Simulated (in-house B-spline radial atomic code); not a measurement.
# Excited states and polarisability of Ts⁵⁷⁺ by several methods

How far do the methods of linear response differ for Ts⁵⁷⁺? Each gives excitation energies, polarisability and C6.

Program: in-house B-spline radial atomic code version 1. Level of theory: linear response of a closed shell, each method with its own adiabatic kernel; spin-free one-electron X2C, finite nucleus; B-spline basis; no spin-orbit coupling, no double excitations; only terms of natural parity, (−1)^L, with L up to 3 are computed. These are calculated values, not measurements, unless marked.

## 1. The system

| Quantity | Value |
| --- | --- |
| element | tennessine (Z = 117) |
| charge | +57 |
| configuration | [Kr] 4d10 4f14 (from the isoelectronic series) |
| runs | TDHF; PBE; PBE0; BLYP; BSE on G0W0@HF; OLYP |

Outer shells as boxes (Hund's rule):

Ts⁵⁷⁺
```
[Kr] core
4d [↑↓][↑↓][↑↓][↑↓][↑↓]
4f [↑↓][↑↓][↑↓][↑↓][↑↓][↑↓][↑↓]
```

Rows of excitations, here in order of energy, give L, multiplicity, 0 for full response or 1 for Tamm-Dancoff, hole, particle, weight of that channel, energy (hartree) and multipole strength; threshold is minus the highest occupied level of the method. polarisability lists the dipole (1), quadrupole (2) and octupole (3) values; f_sum adds the dipole strengths of the shells that respond, at most the outer three principal shells; real and imaginary give α at real and imaginary frequencies.

## 2. TDHF

Input settings:

```ini
Z = 117
electrons = 60.0
configuration = [Kr] 4d10 4f14
hamiltonian = x2c
method = hf
box_radius = 2.38
rms_radius = 6.128898200322215
intervals = 62
```

On the command line:

```
> python run_td.py task.json out
```

task.json lists these runs, among others, and the program works through them in turn.

The program writes no log. Results of the run, from its result record (rounded, main fields):

```text
{
  "status": "converged",
  "c6 [hartree bohr^6]": 0.001909138,
  "f_sum": 55.9095,
  "imaginary [hartree, bohr^3]": {
    "u": [0.0, 13.3, 30.9, 53.0, 88.3, 133.0, 199.0, 309.0, 442.0, 663.0, 1100.0, 2210.0],
    "alpha": [0.00588666, 0.00567028, 0.00490726, 0.00377765, 0.0024163, 0.00146554, 0.000815972, 0.000401116, 0.000216957, 0.000104999, 4.10534e-05, 1.08265e-05]
  },
  "real [hartree, bohr^3]": {"omega": [4.46, 11.1, 17.8, 24.5, 31.2, 35.7, 40.1], "alpha": [0.00591228, 0.00604998, 0.00633127, 0.00681106, 0.00762536, 0.00855363, 0.0103524]},
  "excitations": [
    [3, 3, 0, "4f", "5s", 1.0, 17.1626, 0.0],
    [3, 3, 1, "4f", "5s", 1.0, 17.1641, 0.0],
    [3, 1, 0, "4f", "5s", 1.0, 17.265, 0.0050678],
    [3, 1, 1, "4f", "5s", 1.0, 17.2657, 0.0050975],
    [2, 3, 0, "4f", "5p", 0.995, 32.279, 0.0],
    [2, 3, 1, "4f", "5p", 0.995, 32.2809, 0.0],
    [2, 1, 0, "4f", "5p", 0.997, 32.4815, 0.092842],
    [2, 1, 1, "4f", "5p", 0.997, 32.4835, 0.093722],
    [2, 3, 0, "4d", "5s", 0.995, 39.9728, 0.0],
    [2, 3, 1, "4d", "5s", 0.995, 39.9742, 0.0],
    [2, 1, 0, "4d", "5s", 0.997, 40.1194, 0.098734],
    [2, 1, 1, "4d", "5s", 0.997, 40.1207, 0.10039],
    [1, 3, 0, "4f", "5d", 0.996, 44.138, 0.0],
    [1, 3, 1, "4f", "5d", 0.996, 44.1408, 0.0],
    "... 82 more rows left out ..."
  ],
  "polarisability [au]": {"1": 0.005886661, "2": 0.0005580465, "3": 7.322776e-05},
  "threshold [hartree]": 132.6831,
  "highest [hartree]": ["4f", -132.6831],
  "lowest_empty [hartree]": -112.7344,
  "responding_from_n": 2,
  "orbital_gaps [hartree]": {"4f-5s": 19.94865, "4f-5p": 35.02069, "4f-5d": 46.85917, "4f-5f": 56.4753}
}
```

Run time: 5.7 s. Hardware: 1 thread of Arm Neoverse N1, shared host; peak memory 0.18 GiB.

Lowest ¹P state: 4f→5d ¹P at 1213.4 eV, oscillator strength 0.779. Without spin-orbit coupling the levels of so heavy an atom are a model. α = 0.005887 bohr³.

The same in eV, as far as full and Tamm-Dancoff orders agree and the box is not felt:

```tsv
state	weight	full (eV)	Tamm-Dancoff (eV)	f
4f→5s ³F	1.00	467.02	467.06	-
4f→5s ¹F	1.00	469.80	469.82	-
4f→5p ³D	0.99	878.36	878.41	-
4f→5p ¹D	1.00	883.87	883.92	-
4d→5s ³D	0.99	1087.7	1087.8	-
4d→5s ¹D	1.00	1091.7	1091.7	-
4f→5d ³P	1.00	1201.1	1201.1	-
4f→5d ³F	1.00	1209.3	1209.3	-
4f→5d ¹F	1.00	1212.0	1212.0	-
4f→5d ¹P	1.00	1213.4	1213.7	0.779
4f→5f ³S	1.00	1458.0	1458.1	-
4f→5f ³D	1.00	1467.7	1467.7	-
4f→5f ¹D	1.00	1474.6	1474.7	-
4d→5p ³P	0.99	1497.9	1497.9	-
```

## 3. PBE

Settings: those of step 2 with these lines changed.

```diff
@@ -4,3 +4,3 @@
 hamiltonian = x2c
-method = hf
+method = pbe,pbe
 box_radius = 2.38
```

Result record:

```text
{
  "status": "converged",
  "c6 [hartree bohr^6]": 0.001934288,
  "f_sum": 55.9093,
  "excitations": [
    [3, 3, 0, "4f", "5s", 1.0, 16.2438, 0.0],
    [3, 3, 1, "4f", "5s", 1.0, 16.2444, 0.0],
    [3, 1, 0, "4f", "5s", 1.0, 16.3392, 0.0046569],
    [3, 1, 1, "4f", "5s", 1.0, 16.3395, 0.0046963],
    [2, 3, 0, "4f", "5p", 1.0, 31.4236, 0.0],
    [2, 3, 1, "4f", "5p", 1.0, 31.4242, 0.0],
    [2, 1, 0, "4f", "5p", 1.0, 31.6003, 0.078418],
    [2, 1, 1, "4f", "5p", 1.0, 31.6018, 0.079122],
    "... 88 more rows left out ..."
  ],
  "polarisability [au]": {"1": 0.00594575, "2": 0.0005675139, "3": 7.521714e-05},
  "threshold [hartree]": 130.5937,
  "highest [hartree]": ["4f", -130.5937],
  "lowest_empty [hartree]": -114.2896,
  "orbital_gaps [hartree]": {"4f-5s": 16.30414, "4f-5p": 31.50239, "4f-5d": 43.40063, "4f-5f": 53.03343}
}
```

It took 4.8 s on 1 thread of Arm Neoverse N1, shared host; peak memory 0.19 GiB.

Lowest ¹P state: 4f→5d ¹P at 1189.0 eV, oscillator strength 0.665. Without spin-orbit coupling the levels of so heavy an atom are a model. α = 0.005946 bohr³.

## 4. PBE0

Settings: those of step 3 with these lines changed.

```diff
@@ -4,3 +4,3 @@
 hamiltonian = x2c
-method = pbe,pbe
+method = pbe0
 box_radius = 2.38
```

Result record:

```text
{
  "status": "converged",
  "c6 [hartree bohr^6]": 0.001927607,
  "f_sum": 55.9094,
  "excitations": [
    [3, 3, 0, "4f", "5s", 1.0, 16.4859, 0.0],
    [3, 3, 1, "4f", "5s", 1.0, 16.4866, 0.0],
    [3, 1, 0, "4f", "5s", 1.0, 16.5825, 0.0047603],
    [3, 1, 1, "4f", "5s", 1.0, 16.5828, 0.0047969],
    [2, 3, 0, "4f", "5p", 0.999, 31.6576, 0.0],
    [2, 3, 1, "4f", "5p", 0.999, 31.6584, 0.0],
    [2, 1, 0, "4f", "5p", 1.0, 31.84, 0.082231],
    [2, 1, 1, "4f", "5p", 1.0, 31.8415, 0.082975],
    "... 88 more rows left out ..."
  ],
  "polarisability [au]": {"1": 0.005929993, "2": 0.0005649232, "3": 7.466256e-05},
  "threshold [hartree]": 131.1382,
  "highest [hartree]": ["4f", -131.1382],
  "lowest_empty [hartree]": -113.9114,
  "orbital_gaps [hartree]": {"4f-5s": 17.22677, "4f-5p": 32.39789, "4f-5d": 44.28368, "4f-5f": 53.91241}
}
```

Wall time 6.4 s (1 thread of Arm Neoverse N1, shared host); peak memory 0.19 GiB.

Lowest ¹P state: 4f→5d ¹P at 1195.7 eV, oscillator strength 0.694. Without spin-orbit coupling the levels of so heavy an atom are a model. α = 0.005930 bohr³.

## 5. BLYP

Settings: those of step 4 with these lines changed.

```diff
@@ -4,3 +4,3 @@
 hamiltonian = x2c
-method = pbe0
+method = b88,lyp
 box_radius = 2.38
```

Result record:

```text
{
  "status": "converged",
  "c6 [hartree bohr^6]": 0.001934838,
  "f_sum": 55.9092,
  "excitations": [
    [3, 3, 0, "4f", "5s", 1.0, 16.2039, 0.0],
    [3, 3, 1, "4f", "5s", 1.0, 16.2047, 0.0],
    [3, 1, 0, "4f", "5s", 1.0, 16.3062, 0.0046496],
    [3, 1, 1, "4f", "5s", 1.0, 16.3065, 0.0046924],
    [2, 3, 0, "4f", "5p", 1.0, 31.3397, 0.0],
    [2, 3, 1, "4f", "5p", 1.0, 31.3405, 0.0],
    [2, 1, 0, "4f", "5p", 1.0, 31.5369, 0.077994],
    [2, 1, 1, "4f", "5p", 1.0, 31.5385, 0.078767],
    [2, 3, 0, "4d", "5s", 1.0, 38.1463, 0.0],
    [2, 3, 1, "4d", "5s", 1.0, 38.1469, 0.0],
    [2, 1, 0, "4d", "5s", 1.0, 38.3045, 0.10516],
    [2, 1, 1, "4d", "5s", 1.0, 38.3058, 0.10726],
    [1, 3, 0, "4f", "5d", 1.0, 43.1379, 0.0],
    [1, 3, 1, "4f", "5d", 1.0, 43.139, 0.0],
    [3, 3, 0, "4f", "5d", 1.0, 43.2012, 0.0],
    [3, 3, 1, "4f", "5d", 1.0, 43.2017, 0.0],
    "... 80 more rows left out ..."
  ],
  "polarisability [au]": {"1": 0.005947375, "2": 0.000567989, "3": 7.534719e-05},
  "threshold [hartree]": 130.5736,
  "highest [hartree]": ["4f", -130.5736],
  "lowest_empty [hartree]": -114.3032,
  "orbital_gaps [hartree]": {"4f-5s": 16.27036, "4f-5p": 31.43096, "4f-5d": 43.2641, "4f-5f": 52.86051}
}
```

Run time: 4.7 s. Hardware: 1 thread of Arm Neoverse N1, shared host; peak memory 0.19 GiB.

The first dipole-allowed state is 4f→5d ¹P, 1186.0 eV (f = 0.654). Without spin-orbit coupling the levels of so heavy an atom are a model. α = 0.005947 bohr³.

## 6. BSE on G0W0@HF

Settings: those of step 5 with these lines changed.

```diff
@@ -4,3 +4,3 @@
 hamiltonian = x2c
-method = b88,lyp
+method = bse
 box_radius = 2.38
```

Result record:

```text
{
  "status": "converged",
  "c6 [hartree bohr^6]": 0.001903326,
  "f_sum": 56.0609,
  "excitations": [
    [3, 3, 0, "4f", "5s", 1.0, 17.0593, 0.0],
    [3, 3, 1, "4f", "5s", 1.0, 17.0604, 0.0],
    [3, 1, 0, "4f", "5s", 1.0, 17.1605, 0.0050058],
    [3, 1, 1, "4f", "5s", 1.0, 17.161, 0.0050419],
    [2, 3, 0, "4f", "5p", 0.996, 32.3105, 0.0],
    [2, 3, 1, "4f", "5p", 0.996, 32.3119, 0.0],
    [2, 1, 0, "4f", "5p", 0.998, 32.5087, 0.090899],
    [2, 1, 1, "4f", "5p", 0.998, 32.5106, 0.091851],
    [2, 3, 0, "4d", "5s", 0.996, 39.8486, 0.0],
    [2, 3, 1, "4d", "5s", 0.996, 39.8496, 0.0],
    [2, 1, 0, "4d", "5s", 0.998, 39.9956, 0.099792],
    [2, 1, 1, "4d", "5s", 0.998, 39.9969, 0.10156],
    "... 84 more rows left out ..."
  ],
  "polarisability [au]": {"1": 0.005872016, "2": 0.0005564039, "3": 7.314367e-05},
  "threshold [hartree]": 132.6051,
  "highest [hartree]": ["4f", -132.6831],
  "lowest_empty [hartree]": -112.7344,
  "orbital_gaps [hartree]": {"4f-5s": 19.94865, "4f-5p": 35.02069, "4f-5d": 46.85917, "4f-5f": 56.4753}
}
```

Run time: 6.1 s. Hardware: 1 thread of Arm Neoverse N1, shared host; peak memory 0.19 GiB.

Lowest ¹P state: 4f→5d ¹P at 1214.0 eV, oscillator strength 0.761. Without spin-orbit coupling the levels of so heavy an atom are a model. α = 0.005872 bohr³.

## 7. OLYP

Settings: those of step 6 with these lines changed.

```diff
@@ -4,3 +4,3 @@
 hamiltonian = x2c
-method = bse
+method = optx,lyp
 box_radius = 2.38
```

Result record:

```text
{
  "status": "converged",
  "c6 [hartree bohr^6]": 0.001923601,
  "f_sum": 55.9082,
  "excitations": [
    [3, 3, 0, "4f", "5s", 1.0, 16.4099, 0.0],
    [3, 3, 1, "4f", "5s", 1.0, 16.4108, 0.0],
    [3, 1, 0, "4f", "5s", 1.0, 16.5124, 0.0046741],
    [3, 1, 1, "4f", "5s", 1.0, 16.5127, 0.0047123],
    [2, 3, 0, "4f", "5p", 1.0, 31.5378, 0.0],
    [2, 3, 1, "4f", "5p", 1.0, 31.5389, 0.0],
    [2, 1, 0, "4f", "5p", 1.0, 31.7349, 0.077907],
    [2, 1, 1, "4f", "5p", 1.0, 31.7366, 0.07861],
    [2, 3, 0, "4d", "5s", 1.0, 38.3416, 0.0],
    [2, 3, 1, "4d", "5s", 1.0, 38.3424, 0.0],
    [2, 1, 0, "4d", "5s", 1.0, 38.5003, 0.1053],
    [2, 1, 1, "4d", "5s", 1.0, 38.5015, 0.10724],
    [1, 3, 0, "4f", "5d", 1.0, 43.2993, 0.0],
    [1, 3, 1, "4f", "5d", 1.0, 43.3006, 0.0],
    [3, 3, 0, "4f", "5d", 1.0, 43.3619, 0.0],
    [3, 3, 1, "4f", "5d", 1.0, 43.3624, 0.0],
    "... 80 more rows left out ..."
  ],
  "polarisability [au]": {"1": 0.005921611, "2": 0.0005635593, "3": 7.442079e-05},
  "threshold [hartree]": 130.8066,
  "highest [hartree]": ["4f", -130.8066],
  "lowest_empty [hartree]": -114.3279,
  "orbital_gaps [hartree]": {"4f-5s": 16.47871, "4f-5p": 31.62752, "4f-5d": 43.41781, "4f-5f": 53.00669}
}
```

It took 4.8 s on 1 thread of Arm Neoverse N1, shared host; peak memory 0.19 GiB.

Lowest ¹P state: 4f→5d ¹P at 1190.4 eV, oscillator strength 0.650. Without spin-orbit coupling the levels of so heavy an atom are a model. α = 0.005922 bohr³.

## 8. What came out

```csv
run,threshold (eV),4f→5d ¹P (eV),"4f→5d ³P, Tamm-Dancoff (eV)",α (bohr³),C6 (hartree bohr⁶),time
TDHF,3610.5,1213.4,1201.1,0.005887,0.001909,5.7 s
PBE,3553.6,1189.0,1178.0,0.005946,0.001934,4.8 s
PBE0,3568.5,1195.7,1184.4,0.005930,0.001928,6.4 s
BLYP,3553.1,1186.0,1173.9,0.005947,0.001935,4.7 s
BSE on G0W0@HF,3608.4,1214.0,1202.0,0.005872,0.001903,6.1 s
OLYP,3559.4,1190.4,1178.3,0.005922,0.001924,4.8 s
```

**Reading.** α runs from 0.00587 (BSE on G0W0@HF) to 0.00595 bohr³ (BLYP). The semilocal functionals put the threshold at 3553.1 to 3559.4 eV, under Hartree-Fock's 3610.5 eV, through self-interaction. In this BSE only levels near the gap carry their own quasi-particle shift; deeper ones move rigidly and higher empty ones not at all. Spin-orbit coupling, absent here, splits and mixes these terms strongly in an ion this highly charged, so they need not match single real levels.
